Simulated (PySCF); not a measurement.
# RbB⁻: changing the method

What do other methods print for RbB⁻?

Computed with PySCF 2.14.0. Level: method and basis as typed in the scripts.

4 further runs of the same task are left out: 3 for a known fault of the program, 1 that didn't finish.

## (1) Where the work starts

RbB⁻: 2 atoms, charge -1, spin multiplicity 2.

Bond lengths: Rb1–B2 2.975 Å.

## (2) The run that the others are compared with

input.py reads:

```python
from pyscf import gto, scf

mol = gto.M(
    atom='Rb 0 0 0; B 0 0 2.975',
    basis='sto-3g',
    charge=-1,
    spin=1,
    symmetry=True,
    verbose=4,
)
mf = scf.UHF(mol)
mf.kernel()
mf.dip_moment()
print('orbital energies (hartree):', [e[max(0, n-3):n+3].round(4) for e, n in zip(mf.mo_energy, mol.nelec)])
```

Command:

```bash
$ OMP_NUM_THREADS=1 python input.py
```

Standard output:

```text
[lines on the frontier levels of each cycle are left out]
PySCF version 2.14.0

[INPUT] verbose = 4
[INPUT] num. atoms = 2
[INPUT] num. electrons = 43
[INPUT] charge = -1
[INPUT] spin (= nelec alpha-beta = 2S) = 1
[INPUT] symmetry True subgroup None
[INPUT] Mole.unit = angstrom
[INPUT] Symbol           X                Y                Z      unit          X                Y                Z       unit  Magmom
[INPUT]  1 Rb     0.000000000000   0.000000000000   0.000000000000 AA    0.000000000000   0.000000000000   0.000000000000 Bohr   0.0
[INPUT]  2 B      0.000000000000   0.000000000000   2.975000000000 AA    0.000000000000   0.000000000000   5.621935220581 Bohr   0.0

nuclear repulsion = 32.9068181580504
point group symmetry = Coov
symmetry origin: [0.       0.       0.669278]
symmetry axis x: [1. 0. 0.]
symmetry axis y: [0. 1. 0.]
symmetry axis z: [0. 0. 1.]
num. orbitals of irrep A1 = 13
num. orbitals of irrep E1x = 6
num. orbitals of irrep E1y = 6
num. orbitals of irrep E2x = 1
num. orbitals of irrep E2y = 1
number of shells = 13
number of NR pGTOs = 81
number of NR cGTOs = 27
basis = sto-3g
ecp = {}

******** <class 'pyscf.scf.uhf_symm.SymAdaptedUHF'> ********
method = SymAdaptedUHF
initial guess = minao
damping factor = 0
level_shift factor = 0
DIIS = <class 'pyscf.scf.diis.CDIIS'>
diis_start_cycle = 1
diis_space = 8
diis_damp = 0
SCF conv_tol = 1e-09
SCF conv_tol_grad = None
SCF max_cycles = 50
direct_scf = True
direct_scf_tol = 1e-13
number electrons alpha = 22  beta = 21
Freeze 0 electrons in irreps []
    43 free electrons in irreps A1 E1x E1y E2x E2y
Set gradient conv threshold to 3.16228e-05
init E= -2927.01504422985

cycle= 1 E= -2931.42499974891  delta_E= -4.41  |g|= 0.254  |ddm|= 1.97

cycle= 2 E= -2931.41265657569  delta_E= 0.0123  |g|= 0.167  |ddm|= 2.07
cycle= 3 E= -2931.4651612548  delta_E= -0.0525  |g|= 0.0691  |ddm|=  0.6
cycle= 4 E= -2931.47912940009  delta_E= -0.014  |g|= 0.0145  |ddm|= 0.449
cycle= 5 E= -2931.4797094205  delta_E= -0.00058  |g|= 0.0057  |ddm|= 0.0943
cycle= 6 E= -2931.47984186671  delta_E= -0.000132  |g|= 0.00294  |ddm|= 0.0542
cycle= 7 E= -2931.47988481443  delta_E= -4.29e-05  |g|= 0.00254  |ddm|= 0.015
cycle= 8 E= -2931.47994246596  delta_E= -5.77e-05  |g|= 0.00191  |ddm|= 0.0219
cycle= 9 E= -2931.48001952416  delta_E= -7.71e-05  |g|= 0.000271  |ddm|= 0.0622
cycle= 10 E= -2931.48002030287  delta_E= -7.79e-07  |g|= 4.57e-05  |ddm|= 0.00687
cycle= 11 E= -2931.48002030645  delta_E= -3.58e-09  |g|= 7.21e-06  |ddm|= 0.000233
cycle= 12 E= -2931.48002030657  delta_E= -1.21e-10  |g|= 1.03e-06  |ddm|= 7.03e-05
Extra cycle  E= -2931.48002030657  delta_E= 9.09e-13  |g|= 4.38e-07  |ddm|= 3.05e-06
converged SCF energy = -2931.48002030657  <S^2> = 1.7588076  2S+1 = 2.8346482

WARN: System has nonzero charge -1; the dipole moment is origin-dependent.
Location of origin: [0. 0. 0.]

Dipole moment(X, Y, Z, Debye):  0.00000,  0.00000, -11.66204
orbital energies (hartree): [array([-0.0459,  0.2485,  0.2485,  0.5064,  0.7034,  0.788 ]), array([-0.5065,  0.1431,  0.2462,  0.6982,  0.7204,  0.7204])]
```

It took 0.79 s on 1 thread of Arm Neoverse V1, shared host.

Base result: E(SCF) = -2931.480020 Eh, 12 cycles, ⟨S²⟩ = 1.759.

⟨S²⟩ = 1.76 against 0.75 for a pure state: the determinant is spin-contaminated. No relativity is included for the heavy element. The bond length is a typed value, not an optimised one. The dipole of an ion depends on the origin.

## (3) Gradient

Run 1 changes step after the SCF: none → gradient.

input.py: that of step 2 with these lines changed.

```diff
@@ -12,2 +12,3 @@
 mf.kernel()
+mf.nuc_grad_method().kernel()
 mf.dip_moment()
```

Command:

```bash
$ OMP_NUM_THREADS=1 python input.py
```

Standard output:

```text
[lines on the frontier levels of each cycle are left out]
[... 48 set-up lines left out, the same as in an earlier log ...]
init E= -2927.01504422985

cycle= 1 E= -2931.42499974891  delta_E= -4.41  |g|= 0.254  |ddm|= 1.97

cycle= 2 E= -2931.41265657569  delta_E= 0.0123  |g|= 0.167  |ddm|= 2.07
cycle= 3 E= -2931.4651612548  delta_E= -0.0525  |g|= 0.0691  |ddm|=  0.6
cycle= 4 E= -2931.47912940009  delta_E= -0.014  |g|= 0.0145  |ddm|= 0.449
cycle= 5 E= -2931.4797094205  delta_E= -0.00058  |g|= 0.0057  |ddm|= 0.0943
cycle= 6 E= -2931.47984186671  delta_E= -0.000132  |g|= 0.00294  |ddm|= 0.0542
cycle= 7 E= -2931.47988481443  delta_E= -4.29e-05  |g|= 0.00254  |ddm|= 0.015
cycle= 8 E= -2931.47994246596  delta_E= -5.77e-05  |g|= 0.00191  |ddm|= 0.0219
cycle= 9 E= -2931.48001952416  delta_E= -7.71e-05  |g|= 0.000271  |ddm|= 0.0622
cycle= 10 E= -2931.48002030287  delta_E= -7.79e-07  |g|= 4.57e-05  |ddm|= 0.00687
cycle= 11 E= -2931.48002030645  delta_E= -3.58e-09  |g|= 7.21e-06  |ddm|= 0.000233
cycle= 12 E= -2931.48002030657  delta_E= -1.21e-10  |g|= 1.03e-06  |ddm|= 7.03e-05
Extra cycle  E= -2931.48002030657  delta_E= 9.09e-13  |g|= 4.38e-07  |ddm|= 3.05e-06
converged SCF energy = -2931.48002030657  <S^2> = 1.7588076  2S+1 = 2.8346482

******** <class 'pyscf.grad.uhf.Gradients'> for <class 'pyscf.scf.uhf_symm.SymAdaptedUHF'> ********
unit = Eh/Bohr
--------------- SymAdaptedUHF gradients ---------------
         x                y                z
0 Rb     0.0000000000     0.0000000000    -0.0016476752
1 B     0.0000000000     0.0000000000     0.0016476752
----------------------------------------------

WARN: System has nonzero charge -1; the dipole moment is origin-dependent.
Location of origin: [0. 0. 0.]

Dipole moment(X, Y, Z, Debye):  0.00000,  0.00000, -11.66204
orbital energies (hartree): [array([-0.0459,  0.2485,  0.2485,  0.5064,  0.7034,  0.788 ]), array([-0.5065,  0.1431,  0.2462,  0.6982,  0.7204,  0.7204])]
```

It took 1.3 s on 1 thread of Arm Neoverse V1, shared host.

This run: E(SCF) = -2931.480020 Eh (no change), 12 cycles, ⟨S²⟩ = 1.759, gradient on the second atom 0.0016 Eh/bohr.

## (4) Geometry optimisation

Run 2 changes step after the SCF: none → optimize.

input.py reads:

```python
from pyscf import gto, scf
from pyscf.geomopt.geometric_solver import optimize

mol = gto.M(
    atom='Rb 0 0 0; B 0 0 2.975',
    basis='sto-3g',
    charge=-1,
    spin=1,
    symmetry=True,
    verbose=4,
)
mf = scf.UHF(mol)
mf.kernel()
mol_eq = optimize(mf, maxsteps=30)
print('optimised geometry (angstrom)')
print(mol_eq.tostring('raw'))
print('orbital energies (hartree):', [e[max(0, n-3):n+3].round(4) for e, n in zip(mf.mo_energy, mol.nelec)])
```

Command:

```bash
$ OMP_NUM_THREADS=1 python input.py
```

Standard output:

```text
[lines on the frontier levels of each cycle are left out]
[... 48 set-up lines left out, the same as in an earlier log ...]
init E= -2927.01504422985

cycle= 1 E= -2931.42499974891  delta_E= -4.41  |g|= 0.254  |ddm|= 1.97

cycle= 2 E= -2931.41265657569  delta_E= 0.0123  |g|= 0.167  |ddm|= 2.07
cycle= 3 E= -2931.4651612548  delta_E= -0.0525  |g|= 0.0691  |ddm|=  0.6
cycle= 4 E= -2931.47912940009  delta_E= -0.014  |g|= 0.0145  |ddm|= 0.449
cycle= 5 E= -2931.4797094205  delta_E= -0.00058  |g|= 0.0057  |ddm|= 0.0943
cycle= 6 E= -2931.47984186671  delta_E= -0.000132  |g|= 0.00294  |ddm|= 0.0542
cycle= 7 E= -2931.47988481443  delta_E= -4.29e-05  |g|= 0.00254  |ddm|= 0.015
cycle= 8 E= -2931.47994246596  delta_E= -5.77e-05  |g|= 0.00191  |ddm|= 0.0219
cycle= 9 E= -2931.48001952416  delta_E= -7.71e-05  |g|= 0.000271  |ddm|= 0.0622
cycle= 10 E= -2931.48002030287  delta_E= -7.79e-07  |g|= 4.57e-05  |ddm|= 0.00687
cycle= 11 E= -2931.48002030645  delta_E= -3.58e-09  |g|= 7.21e-06  |ddm|= 0.000233
cycle= 12 E= -2931.48002030657  delta_E= -1.21e-10  |g|= 1.03e-06  |ddm|= 7.03e-05
Extra cycle  E= -2931.48002030657  delta_E= 9.09e-13  |g|= 4.38e-07  |ddm|= 3.05e-06
converged SCF energy = -2931.48002030657  <S^2> = 1.7588076  2S+1 = 2.8346482
Create scanner for <class 'pyscf.grad.uhf.Gradients'>
Create scanner for <class 'pyscf.scf.uhf_symm.SymAdaptedUHF'>
input.py

Current date and time:

#|     Arguments passed to driver run_optimizer():      |#
logIni                    <dir>
maxiter                   30
----------------------------------------------------------
Custom engine selected.
Bonds will be generated from interatomic distances less than 1.20 times sum of covalent radii
6 internal coordinates being used (instead of 6 Cartesians)
Internal coordinate system (atoms numbered from 1):
Distance 1-2
Translation-X 1-2
Translation-Y 1-2
Translation-Z 1-2
Rotation-A 1-2
Rotation-B 1-2
Rotation-C 1-2
> ===== Optimization Info: ====
> Job type: Energy minimization
> Maximum number of optimization cycles: 30
> Initial / maximum trust radius (Angstrom): 0.100 / 0.300
> Convergence Criteria:
> Will converge when all 5 criteria are reached:
>  |Delta-E| < 1.00e-06
>  RMS-Grad  < 3.00e-04
>  Max-Grad  < 4.50e-04
>  RMS-Disp  < 1.20e-03
>  Max-Disp  < 1.80e-03
> === End Optimization Info ===

Geometry optimization cycle 1
Cartesian coordinates (Angstrom)
 Atom        New coordinates             dX        dY        dZ
  Rb   0.000000   0.000000   0.000000    0.000000  0.000000  0.000000
   B   0.000000   0.000000   2.975000    0.000000  0.000000  0.000000

WARN: Mole.unit (angstrom) is changed to Bohr

New geometry
   1 Rb     0.000000000000   0.000000000000   0.000000000000 AA    0.000000000000   0.000000000000   0.000000000000 Bohr
   2 B      0.000000000000   0.000000000000   2.975000000000 AA    0.000000000000   0.000000000000   5.621935220581 Bohr

******** <class 'pyscf.scf.hf.SymAdaptedUHF_Scanner'> ********
method = SymAdaptedUHF_Scanner
initial guess = minao
damping factor = 0
level_shift factor = 0
DIIS = <class 'pyscf.scf.diis.CDIIS'>
diis_start_cycle = 1
diis_space = 8
diis_damp = 0
SCF conv_tol = 1e-09
SCF conv_tol_grad = None
SCF max_cycles = 50
direct_scf = True
direct_scf_tol = 1e-13
number electrons alpha = 22  beta = 21
Freeze 0 electrons in irreps []
    43 free electrons in irreps A1 E1x E1y E2x E2y
Set gradient conv threshold to 3.16228e-05
init E= -2931.48002030657
cycle= 1 E= -2931.48002030657  delta_E= -9.09e-13  |g|= 2.75e-07  |ddm|= 1.35e-06
Extra cycle  E= -2931.48002030658  delta_E= -5.46e-12  |g|= 2.32e-07  |ddm|= 8.12e-07
converged SCF energy = -2931.48002030658  <S^2> = 1.7588075  2S+1 = 2.8346481

******** <class 'pyscf.grad.rhf.Gradients_Scanner'> for <class 'pyscf.scf.hf.SymAdaptedUHF_Scanner'> ********
unit = Eh/Bohr
--------------- SymAdaptedUHF_Scanner gradients ---------------
         x                y                z
0 Rb     0.0000000000     0.0000000000    -0.0016476845
1 B     0.0000000000     0.0000000000     0.0016476845
----------------------------------------------
cycle 1: E = -2931.48002031  dE = -2931.48  norm(grad) = 0.00233018
Step    0 : Gradient = 1.648e-03/1.648e-03 (rms/max) Energy = -2931.4800203066
Hessian Eigenvalues: 2.51604e-02 5.00000e-02 5.00000e-02 ... 5.00000e-02 5.00000e-02 5.00000e-02

Geometry optimization cycle 2
Cartesian coordinates (Angstrom)
 Atom        New coordinates             dX        dY        dZ
  Rb   0.000000   0.000000   0.017327    0.000000  0.000000  0.017327
   B   0.000000   0.000000   2.957673    0.000000  0.000000 -0.017327
New geometry
   1 Rb     0.000000000000   0.000000000000   0.017327147595 AA    0.000000000000   0.000000000000   0.032743563475 Bohr
   2 B      0.000000000000   0.000000000000   2.957672852405 AA    0.000000000000   0.000000000000   5.589191657106 Bohr

******** <class 'pyscf.scf.hf.SymAdaptedUHF_Scanner'> ********
method = SymAdaptedUHF_Scanner
initial guess = minao
damping factor = 0
level_shift factor = 0
DIIS = <class 'pyscf.scf.diis.CDIIS'>
diis_start_cycle = 1
diis_space = 8
diis_damp = 0
SCF conv_tol = 1e-09
SCF conv_tol_grad = None
SCF max_cycles = 50
direct_scf = True
direct_scf_tol = 1e-13
number electrons alpha = 22  beta = 21
Freeze 0 electrons in irreps []
    43 free electrons in irreps A1 E1x E1y E2x E2y
Set gradient conv threshold to 3.16228e-05
init E= -2931.48015525693
cycle= 1 E= -2931.48008079768  delta_E= 7.45e-05  |g|= 0.000803  |ddm|= 0.0193
cycle= 2 E= -2931.48008176447  delta_E= -9.67e-07  |g|= 0.000352  |ddm|= 0.0025
cycle= 3 E= -2931.48008211744  delta_E= -3.53e-07  |g|= 0.000288  |ddm|= 0.00112
cycle= 4 E= -2931.48008248807  delta_E= -3.71e-07  |g|= 0.000255  |ddm|= 0.00115
cycle= 5 E= -2931.48008368484  delta_E= -1.2e-06  |g|= 0.000103  |ddm|= 0.00569
cycle= 6 E= -2931.480083886  delta_E= -2.01e-07  |g|= 1.66e-05  |ddm|= 0.00319
cycle= 7 E= -2931.48008388873  delta_E= -2.73e-09  |g|= 1.98e-06  |ddm|= 0.000386
cycle= 8 E= -2931.48008388874  delta_E= -1.55e-11  |g|= 2.98e-07  |ddm|= 2.72e-05
Extra cycle  E= -2931.48008388874  delta_E= 2.27e-12  |g|= 1.37e-07  |ddm|= 1.26e-06
converged SCF energy = -2931.48008388874  <S^2> = 1.7583394  2S+1 = 2.8343178

******** <class 'pyscf.grad.rhf.Gradients_Scanner'> for <class 'pyscf.scf.hf.SymAdaptedUHF_Scanner'> ********
unit = Eh/Bohr
--------------- SymAdaptedUHF_Scanner gradients ---------------
         x                y                z
0 Rb     0.0000000000     0.0000000000    -0.0002671830
1 B     0.0000000000     0.0000000000     0.0002671830
----------------------------------------------
cycle 2: E = -2931.48008389  dE = -6.35822e-05  norm(grad) = 0.000377854
Step    1 : Displace = 1.733e-02/1.733e-02 (rms/max) Trust = 1.000e-01 (=) Grad = 2.672e-04/2.672e-04 (rms/max) E (change) = -2931.4800838887 (-6.358e-05) Quality = 1.179
Hessian Eigenvalues: 2.10805e-02 5.00000e-02 5.00000e-02 ... 5.00000e-02 5.00000e-02 5.00000e-02

Geometry optimization cycle 3
Cartesian coordinates (Angstrom)
 Atom        New coordinates             dX        dY        dZ
  Rb   0.000000   0.000000   0.020681    0.000000  0.000000  0.003354
   B   0.000000   0.000000   2.954319    0.000000  0.000000 -0.003354
New geometry
   1 Rb     0.000000000000   0.000000000000   0.020680652892 AA    0.000000000000   0.000000000000   0.039080770044 Bohr
   2 B      0.000000000000   0.000000000000   2.954319347108 AA    0.000000000000   0.000000000000   5.582854450537 Bohr

******** <class 'pyscf.scf.hf.SymAdaptedUHF_Scanner'> ********
method = SymAdaptedUHF_Scanner
initial guess = minao
damping factor = 0
level_shift factor = 0
DIIS = <class 'pyscf.scf.diis.CDIIS'>
diis_start_cycle = 1
diis_space = 8
diis_damp = 0
SCF conv_tol = 1e-09
SCF conv_tol_grad = None
SCF max_cycles = 50
direct_scf = True
direct_scf_tol = 1e-13
number electrons alpha = 22  beta = 21
Freeze 0 electrons in irreps []
    43 free electrons in irreps A1 E1x E1y E2x E2y
Set gradient conv threshold to 3.16228e-05
init E= -2931.4800957043
cycle= 1 E= -2931.48008534038  delta_E= 1.04e-05  |g|= 0.000159  |ddm|= 0.00375
cycle= 2 E= -2931.48008537887  delta_E= -3.85e-08  |g|= 7.13e-05  |ddm|= 0.000487
cycle= 3 E= -2931.48008539349  delta_E= -1.46e-08  |g|= 5.93e-05  |ddm|= 0.000222
cycle= 4 E= -2931.48008540944  delta_E= -1.6e-08  |g|= 5.25e-05  |ddm|= 0.00024
cycle= 5 E= -2931.48008546187  delta_E= -5.24e-08  |g|= 1.96e-05  |ddm|= 0.00124
cycle= 6 E= -2931.4800854689  delta_E= -7.03e-09  |g|= 3.1e-06  |ddm|= 0.000601
cycle= 7 E= -2931.48008546898  delta_E= -8.46e-11  |g|= 4e-07  |ddm|= 6.76e-05
Extra cycle  E= -2931.48008546899  delta_E= -2.73e-12  |g|= 1.88e-07  |ddm|= 1.94e-06
converged SCF energy = -2931.48008546899  <S^2> = 1.7582606  2S+1 = 2.8342622

******** <class 'pyscf.grad.rhf.Gradients_Scanner'> for <class 'pyscf.scf.hf.SymAdaptedUHF_Scanner'> ********
unit = Eh/Bohr
--------------- SymAdaptedUHF_Scanner gradients ---------------
         x                y                z
0 Rb     0.0000000000     0.0000000000     0.0000189258
1 B     0.0000000000     0.0000000000    -0.0000189258
----------------------------------------------
cycle 3: E = -2931.48008547  dE = -1.58024e-06  norm(grad) = 2.67652e-05
Step    2 : Displace = 3.354e-03/3.354e-03 (rms/max) Trust = 1.414e-01 (+) Grad = 1.893e-05/1.893e-05 (rms/max) E (change) = -2931.4800854690 (-1.580e-06) Quality = 0.933
Hessian Eigenvalues: 2.25737e-02 5.00000e-02 5.00000e-02 ... 5.00000e-02 5.00000e-02 5.00000e-02

Geometry optimization cycle 4
Cartesian coordinates (Angstrom)
 Atom        New coordinates             dX        dY        dZ
  Rb   0.000000   0.000000   0.020459    0.000000  0.000000 -0.000222
   B   0.000000   0.000000   2.954541    0.000000  0.000000  0.000222
New geometry
   1 Rb     0.000000000000   0.000000000000   0.020458821480 AA    0.000000000000   0.000000000000   0.038661569429 Bohr
   2 B      0.000000000000   0.000000000000   2.954541178520 AA    0.000000000000   0.000000000000   5.583273651152 Bohr

******** <class 'pyscf.scf.hf.SymAdaptedUHF_Scanner'> ********
method = SymAdaptedUHF_Scanner
initial guess = minao
damping factor = 0
level_shift factor = 0
DIIS = <class 'pyscf.scf.diis.CDIIS'>
diis_start_cycle = 1
diis_space = 8
diis_damp = 0
SCF conv_tol = 1e-09
SCF conv_tol_grad = None
SCF max_cycles = 50
direct_scf = True
direct_scf_tol = 1e-13
number electrons alpha = 22  beta = 21
Freeze 0 electrons in irreps []
    43 free electrons in irreps A1 E1x E1y E2x E2y
Set gradient conv threshold to 3.16228e-05
init E= -2931.4800848908
cycle= 1 E= -2931.48008547625  delta_E= -5.85e-07  |g|= 1.05e-05  |ddm|= 0.000249
cycle= 2 E= -2931.48008547643  delta_E= -1.74e-10  |g|= 4.67e-06  |ddm|= 3.23e-05
Extra cycle  E= -2931.48008547648  delta_E= -5.5e-11  |g|= 3.9e-06  |ddm|= 1.36e-05
converged SCF energy = -2931.48008547648  <S^2> = 1.758261  2S+1 = 2.8342625

******** <class 'pyscf.grad.rhf.Gradients_Scanner'> for <class 'pyscf.scf.hf.SymAdaptedUHF_Scanner'> ********
unit = Eh/Bohr
--------------- SymAdaptedUHF_Scanner gradients ---------------
         x                y                z
0 Rb     0.0000000000     0.0000000000    -0.0000012619
1 B     0.0000000000     0.0000000000     0.0000012619
----------------------------------------------
cycle 4: E = -2931.48008548  dE = -7.49606e-09  norm(grad) = 1.78463e-06
Step    3 : Displace = 2.218e-04/2.218e-04 (rms/max) Trust = 2.000e-01 (+) Grad = 1.262e-06/1.262e-06 (rms/max) E (change) = -2931.4800854765 (-7.496e-09) Quality = 0.945
Hessian Eigenvalues: 2.25737e-02 5.00000e-02 5.00000e-02 ... 5.00000e-02 5.00000e-02 5.00000e-02
Converged! =D

    #| If this code has benefited your research, please support us by citing: |#
    #| Wang, L.-P.; Song, C.C. (2016) "Geometry optimization made simple with |#
    #| translation and rotation coordinates", J. Chem, Phys. 144, 214108.     |#
    #|                                     |#
optimised geometry (angstrom)
Rb          0.00000000        0.00000000        0.02045882
B           0.00000000        0.00000000        2.95454118
orbital energies (hartree): [array([-0.0459,  0.2485,  0.2485,  0.5064,  0.7034,  0.788 ]), array([-0.5065,  0.1431,  0.2462,  0.6982,  0.7204,  0.7204])]
```

It took 2.8 s on 1 thread of Arm Neoverse V1, shared host.

This run: at the starting geometry E(SCF) = -2931.480020 Eh (no change), 12 cycles, ⟨S²⟩ = 1.759, optimised bond 2.934 Å in 4 steps; the optimisation lowers the energy by 0.002 eV.

The steps of the relaxation:

| step | energy from step 1 (hartree) |
| --- | --- |
| 1 | 0.000000 |
| 2 | -0.000064 |
| 3 | -0.000065 |
| 4 | -0.000065 |

The bond:

| bond | before (Å) | after (Å) | change (Å) |
| --- | --- | --- | --- |
| Rb1–B2 | 2.975 | 2.934 | -0.041 |

## (5) MP2

Run 3 changes step after the SCF: none → mp2; frozen orbitals: none → 10.

input.py: that of step 2 with these lines changed.

```diff
@@ -1,2 +1,2 @@
-from pyscf import gto, scf
+from pyscf import gto, scf, mp
 
@@ -12,2 +12,3 @@
 mf.kernel()
+mp.MP2(mf, frozen=10).kernel()
 mf.dip_moment()
```

Command:

```bash
$ OMP_NUM_THREADS=1 python input.py
```

Standard output:

```text
[lines on the frontier levels of each cycle are left out]
[... 48 set-up lines left out, the same as in an earlier log ...]
init E= -2927.01504422985

cycle= 1 E= -2931.42499974891  delta_E= -4.41  |g|= 0.254  |ddm|= 1.97

cycle= 2 E= -2931.41265657569  delta_E= 0.0123  |g|= 0.167  |ddm|= 2.07
cycle= 3 E= -2931.4651612548  delta_E= -0.0525  |g|= 0.0691  |ddm|=  0.6
cycle= 4 E= -2931.47912940009  delta_E= -0.014  |g|= 0.0145  |ddm|= 0.449
cycle= 5 E= -2931.4797094205  delta_E= -0.00058  |g|= 0.0057  |ddm|= 0.0943
cycle= 6 E= -2931.47984186671  delta_E= -0.000132  |g|= 0.00294  |ddm|= 0.0542
cycle= 7 E= -2931.47988481443  delta_E= -4.29e-05  |g|= 0.00254  |ddm|= 0.015
cycle= 8 E= -2931.47994246596  delta_E= -5.77e-05  |g|= 0.00191  |ddm|= 0.0219
cycle= 9 E= -2931.48001952416  delta_E= -7.71e-05  |g|= 0.000271  |ddm|= 0.0622
cycle= 10 E= -2931.48002030287  delta_E= -7.79e-07  |g|= 4.57e-05  |ddm|= 0.00687
cycle= 11 E= -2931.48002030645  delta_E= -3.58e-09  |g|= 7.21e-06  |ddm|= 0.000233
cycle= 12 E= -2931.48002030657  delta_E= -1.21e-10  |g|= 1.03e-06  |ddm|= 7.03e-05
Extra cycle  E= -2931.48002030657  delta_E= 9.09e-13  |g|= 4.38e-07  |ddm|= 3.05e-06
converged SCF energy = -2931.48002030657  <S^2> = 1.7588076  2S+1 = 2.8346482

******** <class 'pyscf.mp.ump2.UMP2'> ********
nocc = (np.int64(12), np.int64(11)), nmo = (17, 17)
frozen orbitals 10
E(UMP2) = -2931.50750450456  E_corr = -0.0274841979918991
E(SCS-UMP2) = -2931.50923738021  E_corr = -0.0292170736391208
E_corr(same-spin) = -0.00434303532825932
E_corr(oppo-spin) = -0.0231411626636398

WARN: System has nonzero charge -1; the dipole moment is origin-dependent.
Location of origin: [0. 0. 0.]

Dipole moment(X, Y, Z, Debye):  0.00000,  0.00000, -11.66204
orbital energies (hartree): [array([-0.0459,  0.2485,  0.2485,  0.5064,  0.7034,  0.788 ]), array([-0.5065,  0.1431,  0.2462,  0.6982,  0.7204,  0.7204])]
```

Run time: 0.98 s. Hardware: 1 thread of Arm Neoverse V1, shared host.

This run: E(SCF) = -2931.480020 Eh (no change), 12 cycles, E(MP2) − E(SCF) = -0.02748 Eh, ⟨S²⟩ = 1.759.

## (6) All runs together

| run | E(SCF) (hartree) | from base (eV) | cycles | gap, α spin (eV) | after the SCF |
| --- | --- | --- | --- | --- | --- |
| base | -2931.480020 | 0 | 12 | 7.02 | n/a |
| gradient | -2931.480020 | 0.0000 | 12 | 7.02 | n/a |
| geometry optimisation | -2931.480020 | 0.0000 | 12 | 7.02 | bond 2.934 Å, -0.002 eV |
| MP2 | -2931.480020 | 0.0000 | 12 | 7.02 | MP2 correlation -0.748 eV, core frozen |

SCF columns refer to the geometry typed in the script.

Wall time on 1 thread of Arm Neoverse V1, shared host, start-up included: base 0.79 s; gradient 1.3 s; geometry optimisation 2.8 s; MP2 0.98 s.

**Reading.** The highest filled level of this anion is positive: the basis lacks diffuse functions or the electron is not bound, so these numbers hang on the basis.
